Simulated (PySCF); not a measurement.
# HF/3-21G run of Br2 (SMILES BrBr)

Aim: the vertical ionisation energy of Br2 at HF/3-21G, from 2 runs. The job is set up through a Python script.

The calculation is run with PySCF 2.14.0.

4 further runs of the same task are left out: 4 set aside as unsound or not needed. Runs told in other sessions of the task aren't counted.

### 1 Starting point

Br2 has 2 atoms, charge 0, and is taken as a singlet. SMILES: `BrBr`. The coordinates come from a GFN2-xTB relaxation.

Bond lengths: Br1–Br2 2.282 Å.

### 2 A single-point energy at HF/3-21G

Contents of job.py:

```python
from pyscf import gto, scf

mol = gto.M(
    atom='Br 0.973120 -0.325440 0.498590; Br -0.973120 0.325440 -0.498590',
    basis='3-21g',
    max_memory=1860,
    verbose=3,
    charge=0,
    spin=0,
)

calc0 = scf.RHF(mol)
calc0.conv_tol = 1e-10
calc0.kernel()
if not calc0.converged:
    calc0 = calc0.newton().run(calc0.mo_coeff, calc0.mo_occ)

e_tot = calc0.e_tot
print('E = %.10f Eh' % e_tot)
```

On the command line:

```bash
$ OMP_NUM_THREADS=1 python job.py
```

Log:

```text
converged SCF energy = -5120.06972520493
E = -5120.0697252049 Eh
```

Wall time 0.56 s (1 thread of Arm Neoverse V2, shared host); peak memory 0.1 GiB.

### 3 The doublet cation, same level

Contents of mol.xyz:

```xyz
2

Br     0.973120    -0.325440     0.498590
Br    -0.973120     0.325440    -0.498590
```

Contents of calc.py:

```python
from pyscf import gto, scf

mol = gto.Mole()
mol.atom = 'mol.xyz'
mol.basis = '3-21g'
mol.max_memory = 1860
mol.verbose = 4
mol.charge = 1
mol.spin = 1
mol.build()

mf = scf.UHF(mol)
mf.conv_tol = 1e-10
mf.kernel()
if not mf.converged:
    mf = mf.newton().run(mf.mo_coeff, mf.mo_occ)

e_tot = mf.e_tot
print(f'total energy: {e_tot:.8f} hartree')
```

On the command line:

```bash
$ OMP_NUM_THREADS=1 python calc.py
```

Log:

```text
PySCF version 2.14.0

[INPUT] num. atoms = 2
[INPUT] num. electrons = 69
[INPUT] charge = 1
[INPUT] spin (= nelec alpha-beta = 2S) = 1
[INPUT] symmetry False subgroup None
[INPUT] Mole.unit = angstrom
[INPUT] Symbol           X                Y                Z      unit          X                Y                Z       unit  Magmom
[INPUT]  1 Br     0.973120000000  -0.325440000000   0.498590000000 AA    1.838930286337  -0.614992469978   0.942198548447 Bohr   0.0
[INPUT]  2 Br    -0.973120000000   0.325440000000  -0.498590000000 AA   -1.838930286337   0.614992469978  -0.942198548447 Bohr   0.0

nuclear repulsion = 284.112839050434
number of shells = 20
number of NR pGTOs = 108
number of NR cGTOs = 44
basis = 3-21g
ecp = {}

[... 19 lines left out ...]
WARN: beta  nocc = 34  HOMO -0.369407174771787 >= LUMO -0.369407174771753
[... 38 lines left out ...]
converged SCF energy = -5119.68563810671  <S^2> = 0.75411637  2S+1 = 2.0041121
total energy: -5119.68563811 hartree
```

Wall time 0.58 s (1 thread of Arm Neoverse V2, shared host); peak memory 0.1 GiB.

### 4 What came out

At HF/3-21G:

```
                                          quantity           value
                         singlet Br2: total energy  -5120.06973 Eh
                        singlet Br2: dipole moment          0.00 D
                          singlet Br2: HOMO energy       -10.89 eV
                          singlet Br2: LUMO energy         0.24 eV
                        singlet Br2: HOMO–LUMO gap        11.13 eV
                      doublet cation: total energy  -5119.68564 Eh
doublet cation: HOMO energy (highest over α and β)       -18.28 eV
 doublet cation: LUMO energy (lowest over α and β)       -10.03 eV
                              doublet cation: ⟨S²⟩           0.754
vertical ionisation energy (to the doublet cation)       10.452 eV
```

**Reading.** The vertical ionisation energy comes to 10.45 eV (241 kcal/mol). The negative HOMO energy of the first species, 10.89 eV, lies 0.44 eV above that difference.
